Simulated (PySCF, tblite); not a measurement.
# SiHCl3: Lewis adducts, NMR shifts, part 3 of 3

tblite 0.8.0 and PySCF 2.14.0. Atoms count from 0. The steps go on from the part before.

### 20 Single point (CH₄Cl₃Si−): wB97X-D3(BJ)/ma-def2-TZVP

Geometry: PBE0-D3(BJ)/ma-def2-SVP.

What the job is given:

```
{"job": {"kind": "sp", "xc": "wB97X", "basis": "ma-def2-TZVP", "d3": "d3bj", "grid": 2}, "charge": -1, "multiplicity": 1}
Cl    -2.070983     0.893927    -0.107758
Si     0.091901     0.013536    -0.193018
Cl    -0.548183    -1.907249     0.428893
Cl     2.350643    -0.592497    -0.129532
H      0.422145     0.975851     0.881344
C      0.157363     0.228776    -2.058233
H      0.861015    -0.489185    -2.500526
H     -0.846985     0.126461    -2.490503
H      0.524733     1.247186    -2.266458
```

What it wrote:

```text
coarse grid: 10064 points
cycle   1  E = -1710.9049588154  dE = -2.107e-02  |g| = 5.092e-01  |ddm| = 2.047e+00
cycle   2  E = -1710.9537704536  dE = -4.881e-02  |g| = 3.992e-01  |ddm| = 9.084e-01
cycle   3  E = -1710.9854839718  dE = -3.171e-02  |g| = 3.912e-02  |ddm| = 3.363e-01
cycle   4  E = -1710.9859104953  dE = -4.265e-04  |g| = 1.654e-02  |ddm| = 5.944e-02
cycle   5  E = -1710.9860013778  dE = -9.088e-05  |g| = 5.481e-03  |ddm| = 2.569e-02
cycle   6  E = -1710.9860149633  dE = -1.359e-05  |g| = 1.017e-03  |ddm| = 1.278e-02
cycle   7  E = -1710.9860156447  dE = -6.814e-07  |g| = 4.848e-04  |ddm| = 3.535e-03
final grid: 79864 points
cycle   8  E = -1710.9731041880  dE = -3.852e-05  |g| = 7.788e-03  |ddm| = 2.641e-02
cycle   9  E = -1710.9731073553  dE = -3.167e-06  |g| = 3.847e-03  |ddm| = 6.187e-03
cycle  10  E = -1710.9731087808  dE = -1.425e-06  |g| = 2.835e-04  |ddm| = 2.628e-03
cycle  11  E = -1710.9731087983  dE = -1.750e-08  |g| = 1.048e-04  |ddm| = 2.989e-04
cycle  12  E = -1710.9731088010  dE = -2.682e-09  |g| = 2.340e-05  |ddm| = 1.233e-04
converged SCF energy = -1710.9731088010
```

Wall time 10 s (1 thread of Arm Neoverse V2, shared host); peak memory 0.93 GiB.

### 21 Single point (CH₄Cl₃Si−): wB97X-D3(BJ)/ma-def2-TZVP in dichloromethane

Geometry: PBE0-D3(BJ)/ma-def2-SVP.

The job, as its differences from that of step 20:

```diff
@@ -1,2 +1,2 @@
-{"job": {"kind": "sp", "xc": "wB97X", "basis": "ma-def2-TZVP", "d3": "d3bj", "grid": 2}, "charge": -1, "multiplicity": 1}
+{"job": {"kind": "sp", "xc": "wB97X", "basis": "ma-def2-TZVP", "d3": "d3bj", "grid": 2, "solvent": "dichloromethane"}, "charge": -1, "multiplicity": 1}
 Cl    -2.070983     0.893927    -0.107758
```

What it wrote:

```text
final grid: 79864 points
cycle   1  E = -1711.0431476138  dE = -9.428e-04  |g| = 1.455e-02  |ddm| = 1.947e-01
cycle   2  E = -1711.0432432497  dE = -9.564e-05  |g| = 6.914e-03  |ddm| = 5.454e-02
cycle   3  E = -1711.0432581826  dE = -1.493e-05  |g| = 2.193e-03  |ddm| = 1.273e-02
cycle   4  E = -1711.0432617568  dE = -3.574e-06  |g| = 5.651e-04  |ddm| = 9.959e-03
cycle   5  E = -1711.0432619476  dE = -1.909e-07  |g| = 1.811e-04  |ddm| = 1.790e-03
cycle   6  E = -1711.0432619643  dE = -1.664e-08  |g| = 5.404e-05  |ddm| = 4.468e-04
cycle   7  E = -1711.0432619662  dE = -1.936e-09  |g| = 1.168e-05  |ddm| = 2.215e-04
converged SCF energy = -1711.0432619662
```

Wall time 8.5 s (1 thread of Arm Neoverse V2, shared host); peak memory 1.1 GiB.

### 22 Lewis adducts: wB97X-D3(BJ)/ma-def2-TZVP

This step combines the energies above: geometries from PBE0-D3(BJ)/ma-def2-SVP, zero-point and thermal terms from GFN2-xTB.

What the job is given:

```
{"job": {"kind": "la", "atoms": [1], "partners": ["H-", "F-", "CH3-", "Me2S"], "geom": {"xc": "PBE0", "basis": "ma-def2-SVP", "d3": "d3bj", "grid": 1}, "level": {"xc": "wB97X", "basis": "ma-def2-TZVP", "d3": "d3bj", "solvents": ["dichloromethane"]}}, "charge": 0, "multiplicity": 1}
Cl    -0.943881     1.662740    -0.629759
Si     0.003502     0.005016     0.115156
Cl    -0.986758    -1.676318    -0.513374
Cl     1.924495    -0.037035    -0.594552
H      0.019607     0.053703     1.589455
```

Output (the driver's rows laid out field by field):

```text
Lewis adducts, wB97X-D3(BJ)/ma-def2-TZVP // PBE0-D3(BJ)/ma-def2-SVP

row 1
  formula                 Cl3H2Si
  charge                  -1
  multiplicity            1
  smiles                  Cl[SiH2-](Cl)Cl
  kept                    yes
  pieces                  1
  point_group             C2v
  partner                 H-
  start_atom              1
  bound_to                1 Si 1.488
  nearest                 1 Si 1.488
  parent_bonds_kept       yes
  electronic              287.4
  enthalpy                271.06
  free_energy             244.32
  solution                dichloromethane 148.57
  partner_charge          -0.161

row 2
  formula                 Cl3FHSi
  charge                  -1
  multiplicity            1
  smiles                  F[SiH-](Cl)(Cl)Cl
  kept                    yes
  pieces                  1
  point_group             C3v
  partner                 F-
  start_atom              1
  bound_to                1 Si 1.668
  nearest                 1 Si 1.668
  parent_bonds_kept       yes
  electronic              298.9
  enthalpy                295.46
  free_energy             260.73
  solution                dichloromethane 142.0
  partner_charge          -0.584

row 3
  formula                 CH4Cl3Si
  charge                  -1
  multiplicity            1
  smiles                  C[SiH-](Cl)(Cl)Cl
  kept                    yes
  pieces                  1
  point_group             Cs
  partner                 CH3-
  start_atom              1
  bound_to                1 Si 1.879
  nearest                 1 Si 1.879
  parent_bonds_kept       yes
  electronic              393.42
  enthalpy                370.78
  free_energy             332.14
  solution                dichloromethane 284.48
  partner_charge          -0.269
```

Wall time 2.6 min (1 thread of Arm Neoverse V2, shared host).

Some single points behind these values are not shown above.

Energy given off on binding (kJ/mol, gas phase, 298 K for the thermal columns):

```csv
partner,nearest atom,electronic,enthalpy,free energy
H-,"Si1, 1.49 Å",287.4,271.1,244.3
F-,"Si1, 1.67 Å",298.9,295.5,260.7
CH3-,"Si1, 1.88 Å",393.4,370.8,332.1
```

Enthalpies in a continuum (kJ/mol, same sign): dichloromethane: H- 148.6, F- 142.0, CH3- 284.5.

### 23 NMR shifts: GIAO PBE0/pcSseg-1

What the job is given:

```
{"job": {"kind": "nmr", "xc": "PBE0", "basis": "pcSseg-1", "pop": false}, "charge": 0, "multiplicity": 1}
Cl    -0.943881     1.662740    -0.629759
Si     0.003502     0.005016     0.115156
Cl    -0.986758    -1.676318    -0.513374
Cl     1.924495    -0.037035    -0.594552
H      0.019607     0.053703     1.589455
```

Level: GIAO PBE0/pcSseg-1 NMR shielding, non-relativistic, gas phase.

What it wrote:

```text
coarse grid: 7120 points
cycle   1  E = -1670.1331977298  dE =  3.662e-01  |g| = 4.020e-01  |ddm| = 2.174e+00
cycle   2  E = -1670.1033328076  dE =  2.986e-02  |g| = 5.415e-01  |ddm| = 1.055e+00
cycle   3  E = -1670.1797226902  dE = -7.639e-02  |g| = 2.418e-02  |ddm| = 5.946e-01
cycle   4  E = -1670.1798291637  dE = -1.065e-04  |g| = 9.481e-03  |ddm| = 2.819e-02
cycle   5  E = -1670.1798508630  dE = -2.170e-05  |g| = 1.429e-03  |ddm| = 1.112e-02
cycle   6  E = -1670.1798512705  dE = -4.075e-07  |g| = 3.037e-04  |ddm| = 1.681e-03
final grid: 52536 points
cycle   7  E = -1670.1989884251  dE = -2.102e-05  |g| = 4.205e-03  |ddm| = 9.458e-03
cycle   8  E = -1670.1989889772  dE = -5.520e-07  |g| = 2.264e-03  |ddm| = 4.327e-03
cycle   9  E = -1670.1989895916  dE = -6.145e-07  |g| = 4.727e-04  |ddm| = 2.430e-03
cycle  10  E = -1670.1989896484  dE = -5.671e-08  |g| = 9.353e-05  |ddm| = 5.808e-04
cycle  11  E = -1670.1989896506  dE = -2.284e-09  |g| = 1.256e-05  |ddm| = 1.080e-04
cycle  12  E = -1670.1989896507  dE = -3.479e-11  |g| = 2.593e-06  |ddm| = 1.279e-05
converged SCF energy = -1670.1989896507

GIAO shielding tensors (ppm)
atom      isotropic    diamagn.    paramagn.     s11        s22        s33       span
  0 Cl     802.665    1147.436    -344.771    671.922    770.228    965.845    293.924
  1 Si     331.458     874.499    -543.041    301.151    346.327    346.896     45.745
  2 Cl     802.779    1147.434    -344.655    672.274    770.085    965.980    293.706
  3 Cl     802.864    1147.442    -344.577    672.441    771.152    965.000    292.559
  4 H       25.161      26.274      -1.113     21.960     21.997     31.526      9.566
```

Run time: 3.3 s. Hardware: 1 thread of Arm Neoverse V2, shared host; peak memory 0.58 GiB.

No reference compound was run at this level, so shieldings alone are listed. Atoms listed in one row are averaged.

```csv
atoms,environment,σ (ppm)
H4,hydrogen on a silicon bonded to 3 Cl,25.16
"Cl0, Cl2, Cl3",chlorine bonded to Si,803
Si1,"silicon bonded to 3 Cl, H",331.5
```

### 24 NMR shifts (SiH2Cl3−): GIAO PBE0/pcSseg-1

What the job is given:

```
{"job": {"kind": "nmr", "xc": "PBE0", "basis": "pcSseg-1", "pop": false}, "charge": -1, "multiplicity": 1}
Cl    -1.108175     1.897236    -0.604550
Si     0.032450     0.021087    -0.242481
Cl    -1.111668    -1.852339     0.099521
Cl     2.272361     0.006232    -0.218329
H      0.033881     0.299182     1.218818
H      0.061699    -0.248647    -1.705139
```

With the program's defaults for keys left out, this is: GIAO PBE0/pcSseg-1 NMR shielding, non-relativistic, gas phase.

What it wrote:

```text
coarse grid: 7736 points
cycle   1  E = -1670.7685825467  dE = -5.629e-02  |g| = 4.430e-01  |ddm| = 2.158e+00
cycle   2  E = -1670.7549453685  dE =  1.364e-02  |g| = 5.317e-01  |ddm| = 1.203e+00
cycle   3  E = -1670.8248612631  dE = -6.992e-02  |g| = 4.436e-02  |ddm| = 6.289e-01
cycle   4  E = -1670.8253348835  dE = -4.736e-04  |g| = 2.046e-02  |ddm| = 7.615e-02
cycle   5  E = -1670.8254481842  dE = -1.133e-04  |g| = 1.391e-03  |ddm| = 2.365e-02
cycle   6  E = -1670.8254485899  dE = -4.057e-07  |g| = 3.800e-04  |ddm| = 2.434e-03
final grid: 57912 points
cycle   7  E = -1670.8450209922  dE = -2.273e-05  |g| = 4.413e-03  |ddm| = 9.893e-03
cycle   8  E = -1670.8450214817  dE = -4.895e-07  |g| = 2.575e-03  |ddm| = 5.214e-03
cycle   9  E = -1670.8450223644  dE = -8.827e-07  |g| = 5.030e-04  |ddm| = 3.103e-03
cycle  10  E = -1670.8450224312  dE = -6.687e-08  |g| = 1.031e-04  |ddm| = 6.769e-04
cycle  11  E = -1670.8450224341  dE = -2.827e-09  |g| = 1.142e-05  |ddm| = 1.248e-04
cycle  12  E = -1670.8450224341  dE = -3.274e-11  |g| = 2.530e-06  |ddm| = 1.447e-05
converged SCF energy = -1670.8450224341

GIAO shielding tensors (ppm)
atom      isotropic    diamagn.    paramagn.     s11        s22        s33       span
  0 Cl     819.105    1148.182    -329.078    696.091    762.201    999.022    302.931
  1 Si     412.926     867.814    -454.888    266.868    479.422    492.489    225.621
  2 Cl     823.523    1148.266    -324.742    702.570    766.630   1001.370    298.800
  3 Cl     806.733    1148.213    -341.480    677.588    748.976    993.635    316.047
  4 H       24.222      26.755      -2.532     22.900     23.448     26.320      3.420
  5 H       24.224      26.276      -2.052     22.888     23.457     26.328      3.440
```

Run time: 3.7 s. Hardware: 1 thread of Arm Neoverse V2, shared host; peak memory 0.63 GiB.

No reference compound was run at this level, so shieldings alone are listed. Atoms listed in one row are averaged.

```csv
atoms,environment,σ (ppm)
"H4, H5",hydrogen on a silicon bonded to 3 Cl,24.22
"Cl0, Cl2, Cl3",chlorine bonded to Si,816
Si1,"silicon bonded to 3 Cl, 2 H",412.9
```

### 25 NMR shifts (Cl₃FHSi−): GIAO PBE0/pcSseg-1

What the job is given:

```
{"job": {"kind": "nmr", "xc": "PBE0", "basis": "pcSseg-1", "pop": false}, "charge": -1, "multiplicity": 1}
Cl    -1.027946     1.931790    -0.316994
Si     0.029445     0.019645    -0.251904
Cl    -1.058242    -1.876099    -0.236955
Cl     2.208988    -0.001285    -0.224432
H     -0.002563     0.051255     1.238132
F      0.047307    -0.012989    -1.919769
```

Method: GIAO PBE0/pcSseg-1 NMR shielding, non-relativistic, gas phase.

What it wrote:

```text
coarse grid: 8208 points
cycle   1  E = -1769.9393236299  dE =  1.631e-01  |g| = 6.718e-01  |ddm| = 2.248e+00
cycle   2  E = -1769.8788801744  dE =  6.044e-02  |g| = 9.517e-01  |ddm| = 1.267e+00
cycle   3  E = -1770.0287835981  dE = -1.499e-01  |g| = 8.448e-02  |ddm| = 6.706e-01
cycle   4  E = -1770.0301511322  dE = -1.368e-03  |g| = 3.103e-02  |ddm| = 1.033e-01
cycle   5  E = -1770.0302860015  dE = -1.349e-04  |g| = 8.148e-03  |ddm| = 3.003e-02
cycle   6  E = -1770.0303044468  dE = -1.845e-05  |g| = 1.699e-03  |ddm| = 1.028e-02
cycle   7  E = -1770.0303050856  dE = -6.388e-07  |g| = 1.712e-04  |ddm| = 1.593e-03
final grid: 64144 points
cycle   8  E = -1770.0603859829  dE = -2.448e-05  |g| = 4.432e-03  |ddm| = 1.058e-02
cycle   9  E = -1770.0603866670  dE = -6.841e-07  |g| = 2.449e-03  |ddm| = 4.873e-03
cycle  10  E = -1770.0603874188  dE = -7.518e-07  |g| = 3.958e-04  |ddm| = 2.615e-03
cycle  11  E = -1770.0603874547  dE = -3.594e-08  |g| = 1.193e-04  |ddm| = 5.099e-04
cycle  12  E = -1770.0603874574  dE = -2.725e-09  |g| = 2.054e-05  |ddm| = 1.037e-04
cycle  13  E = -1770.0603874575  dE = -4.911e-11  |g| = 9.778e-06  |ddm| = 1.930e-05
converged SCF energy = -1770.0603874575

GIAO shielding tensors (ppm)
atom      isotropic    diamagn.    paramagn.     s11        s22        s33       span
  0 Cl     811.102    1148.027    -336.925    655.276    767.004   1011.025    355.749
  1 Si     415.353     867.706    -452.353    307.234    466.655    472.170    164.936
  2 Cl     811.583    1148.068    -336.485    656.040    767.281   1011.427    355.387
  3 Cl     816.054    1148.007    -331.953    662.598    771.904   1013.660    351.061
  4 H       24.500      27.509      -3.009     22.805     23.163     27.532      4.727
  5 F      188.932     474.303    -285.371    145.520    151.362    269.912    124.392
```

It took 5.1 s on 1 thread of Arm Neoverse V2, shared host; peak memory 0.62 GiB.

No reference compound was run at this level, so shieldings alone are listed. Atoms listed in one row are averaged.

```csv
atoms,environment,σ (ppm)
H4,"hydrogen on a silicon bonded to 3 Cl, F",24.50
"Cl0, Cl2, Cl3",chlorine bonded to Si,813
Si1,"silicon bonded to 3 Cl, F, H",415.4
F5,fluorine bonded to Si,188.9
```

### 26 Spectra of the species

What the job is given:

```
{"job": {"kind": "la", "atoms": [1], "partners": ["H-", "F-", "CH3-", "Me2S"], "geom": {"xc": "PBE0", "basis": "ma-def2-SVP", "d3": "d3bj", "grid": 1}, "level": {"xc": "wB97X", "basis": "ma-def2-TZVP", "d3": "d3bj", "solvents": ["dichloromethane"]}, "spectra": true}, "charge": 0, "multiplicity": 1}
Cl    -0.943881     1.662740    -0.629759
Si     0.003502     0.005016     0.115156
Cl    -0.986758    -1.676318    -0.513374
Cl     1.924495    -0.037035    -0.594552
H      0.019607     0.053703     1.589455
```

What it wrote:

```text
nmr Cl[SiH](Cl)Cl +0: GIAO PBE0/pcSseg-1 NMR shielding, non-relativistic, gas phase
nmr Cl[SiH2-](Cl)Cl -1: GIAO PBE0/pcSseg-1 NMR shielding, non-relativistic, gas phase
nmr F[SiH-](Cl)(Cl)Cl -1: GIAO PBE0/pcSseg-1 NMR shielding, non-relativistic, gas phase
```

It took 12 s on 1 thread of Arm Neoverse V2, shared host; peak memory 0.62 GiB.

This step only lists the spectra that were run on the species above.

### 27 Summary of results

What follows sums up all 3 parts.

| quantity | value |
| --- | --- |
| strongest single infrared mode (GFN2-xTB) | 632 cm⁻¹, 280 km/mol |
| zero-point energy (GFN2-xTB) | 8.0 kcal/mol |
| point group | C3v |
| rotational constants (main isotopes) | 2.42, 2.40, 1.30 GHz |
| surface potential, least and greatest | -0.14 V and 1.42 V |
| binding enthalpy (−ΔH), H- (wB97X-D3(BJ)/ma-def2-TZVP) | 271.1 kJ/mol |
| binding enthalpy (−ΔH), F- (wB97X-D3(BJ)/ma-def2-TZVP) | 295.5 kJ/mol |
| binding enthalpy (−ΔH), CH3- (wB97X-D3(BJ)/ma-def2-TZVP) | 370.8 kJ/mol |
| shieldings of H, Cl, Si (PBE0/pcSseg-1, a mean where the table joins atoms) | H4 25.2, Cl0 802.8, Si1 331.5 ppm |

No mode is imaginary among the 9: a minimum at this level. GFN2-xTB is a fitted tight-binding method: band positions and strengths are rough. Its intensities can rank the bands wrongly. The optimisation took 3 steps and gained 0.060 eV; among the close pairs (by a distance rule), Si1–Cl2 changed most, from 2.010 to 2.050 Å (PBE0/ma-def2-SVP). No frequency check was run at this level, so the end point may be a saddle. At wB97X-D3(BJ)/ma-def2-TZVP the binding enthalpy (−ΔH) runs from 271.1 kJ/mol (H-) to 370.8 kJ/mol (CH3-). At PBE0/pcSseg-1: The widest tensor belongs to Cl0, Cl2, Cl3: span 293 ppm, with a paramagnetic part of -345 ppm.
